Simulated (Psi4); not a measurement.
# KOH (SMILES [OH][K]) at CCSD(T)/def2-TZVPPD

What is the energy change on altering one bond length of KOH at CCSD(T)/def2-TZVPPD? 

The results are computed with Psi4 1.11.

1 further run of the same task is left out (set aside as unsound or not needed).

### 1 The molecule

The species is KOH (3 atoms), meant as a singlet with charge 0. As SMILES, `[OH][K]`. The shape is that of a PBE0-D4/def2-TZVP optimisation.

Bond lengths: O1–K2 2.210 Å, O1–H3 0.955 Å. Angles: K2–O1–H3 180.0°.

### 2 A single-point energy at CCSD(T)/def2-TZVPPD

job.dat reads:

```
memory 1600 MB

molecule {
  0 1
  O     -0.69693099     0.08843918    -0.37208707
  K      2.94721686    -0.59639756     1.54844159
  H     -2.27107286     0.38550413    -1.20129890
  units bohr
  symmetry c1
  no_reorient
  no_com
}

set puream true
set e_convergence 1e-09
set d_convergence 1e-08
set scf_type pk
set num_frozen_docc 6

E = energy("ccsd(t)/def2-TZVPPD")
```

On the command line:

```sh
psi4 job.dat job.out -n 1
```

job.out:

```text
[...]
  Running in c1 symmetry.
[...]
  Nuclear repulsion =   44.012772963182229
[...]
  Multiplicity = 1
[...]
  Nalpha       = 14
  Nbeta        = 14
[...]
    Number of basis functions: 93
[...]
   @RHF iter   1:  -674.44442443938090   -6.68615e-01   7.48504e-03 ADIIS/DIIS
[...]
   @RHF iter  10:  -674.64136470649623   -3.04681e-11   9.06812e-09 DIIS
[...]
    Orbital Energies [Eh]
    ---------------------
    Doubly Occupied:
       1A   -133.490260     2A    -20.380319     3A    -14.445790
       4A    -11.475759     5A    -11.475759     6A    -11.475384
       7A     -1.706356     8A     -1.124005     9A     -0.916967
      10A     -0.916967    11A     -0.907176    12A     -0.473925
      13A     -0.325195    14A     -0.325194
[...]
  @RHF Final Energy:  -674.64136470649623
   => Energetics <=
    Nuclear Repulsion Energy =             44.0127729631822291
    One-Electron Energy =               -1018.4301688289281174
    Two-Electron Energy =                 299.7760311592497260
    Total Energy =                       -674.6413647064962333
[...]
 Multipole Moments:
 ------------------------------------------------------------------------------------
     Multipole            Electronic (a.u.)      Nuclear  (a.u.)        Total (a.u.)
 ------------------------------------------------------------------------------------
 L = 1.  Multiply by 2.5417464519 to convert [e a0] to [Debye]
 Dipole X            :        -45.5550042           48.1505996            2.5955954
 Dipole Y            :          9.7510953          -10.2385361           -0.4874408
 Dipole Z            :        -23.8743637           25.2423947            1.3680311
 Magnitude           :                                                    2.9742601
[...]
      * MP2 total energy                      = -675.074668789732641
[...]
      * CCSD total energy                     = -675.083512951993839
[...]
      * CCSD(T) total energy                  = -675.096011381373160
[...]
```

Wall time 18 s (1 thread of Intel Xeon 6975P-C (Granite Rapids), shared host); peak memory 0.78 GiB.

### 3 The distorted shape, same level

input.inp reads:

```
memory 1600 MB

molecule m {
  0 1
  O     -1.332999     0.228000    -0.705049
  K      1.559600    -0.315600     0.819400
  H     -2.165999     0.385200    -1.143849
  units angstrom
  symmetry c1
}

set {
  basis def2-TZVPPD
  reference rhf
  puream true
  e_convergence 1e-09
  d_convergence 1e-08
  scf_type pk
  num_frozen_docc 6
}

e = energy('ccsd(t)')
print_variables()
```

On the command line:

```sh
psi4 input.inp input.out -n 1
```

input.out:

```text
[...]
  Running in c1 symmetry.
[...]
  Nuclear repulsion =   31.057021131946595
[...]
  Multiplicity = 1
[...]
  Nalpha       = 14
  Nbeta        = 14
[...]
    Number of basis functions: 93
[...]
   @RHF iter   1:  -674.39790439484841   -7.12700e-01   7.23639e-03 ADIIS/DIIS
[...]
   @RHF iter  13:  -674.58967814584628   -4.32010e-12   1.12537e-09 DIIS
[...]
    Orbital Energies [Eh]
    ---------------------
    Doubly Occupied:
       1A   -133.580072     2A    -20.334288     3A    -14.536248
       4A    -11.566270     5A    -11.566270     6A    -11.565987
       7A     -1.792842     8A     -1.056703     9A     -1.001425
      10A     -1.001425    11A     -0.995954    12A     -0.412755
      13A     -0.262832    14A     -0.262832
[...]
  @RHF Final Energy:  -674.58967814584628
   => Energetics <=
    Nuclear Repulsion Energy =             31.0570211319465947
    One-Electron Energy =                -991.4215915573196298
    Two-Electron Energy =                 285.7748922795266822
    Total Energy =                       -674.5896781458463920
[...]
 Multipole Moments:
 ------------------------------------------------------------------------------------
     Multipole            Electronic (a.u.)      Nuclear  (a.u.)        Total (a.u.)
 ------------------------------------------------------------------------------------
 L = 1.  Multiply by 2.5417464519 to convert [e a0] to [Debye]
 Dipole X            :          9.2092967           -3.9276104            5.2816863
 Dipole Y            :         -1.5878520            0.6776731           -0.9101788
 Dipole Z            :         -0.0000000           -0.0000000           -0.0000000
 Magnitude           :                                                    5.3595369
[...]
      * MP2 total energy                      = -675.023120124992147
[...]
      * CCSD total energy                     = -675.030964880813940
[...]
      * CCSD(T) total energy                  = -675.044099943423362
[...]
```

It took 19 s on 1 thread of Intel Xeon 6975P-C (Granite Rapids), shared host; peak memory 0.78 GiB.

### 4 Results

At CCSD(T)/def2-TZVPPD, 6 core orbitals frozen:

```
                                                         quantity          value
                                        first shape: total energy  -675.09601 Eh
                 first shape: HOMO energy (Hartree–Fock orbitals)       -8.85 eV
                 first shape: LUMO energy (Hartree–Fock orbitals)       -0.05 eV
               first shape: HOMO–LUMO gap (Hartree–Fock orbitals)        8.80 eV
         first shape: correlation energy (6 core orbitals frozen)     -454.6 mEh
                                      first shape: (T) correction     -12.50 mEh
                                       first shape: T1 diagnostic          0.013
                                    distorted shape: total energy  -675.04410 Eh
             distorted shape: HOMO energy (Hartree–Fock orbitals)       -7.15 eV
             distorted shape: LUMO energy (Hartree–Fock orbitals)       -0.69 eV
           distorted shape: HOMO–LUMO gap (Hartree–Fock orbitals)        6.46 eV
     distorted shape: correlation energy (6 core orbitals frozen)     -454.4 mEh
                                  distorted shape: (T) correction     -13.14 mEh
                                   distorted shape: T1 diagnostic          0.017
energy change with the O1–K2 bond stretched from 2.210 to 3.315 Å       1.413 eV
```

What this shows: With the O1–K2 bond stretched from 2.210 to 3.315 Å the energy rises by 1.41 eV (33 kcal/mol). The first shape isn't relaxed at this level, so the change isn't measured from a minimum. The triples (first shape) make up 2.7 % of the correlation energy. The triples (distorted shape) make up 2.9 % of the correlation energy.
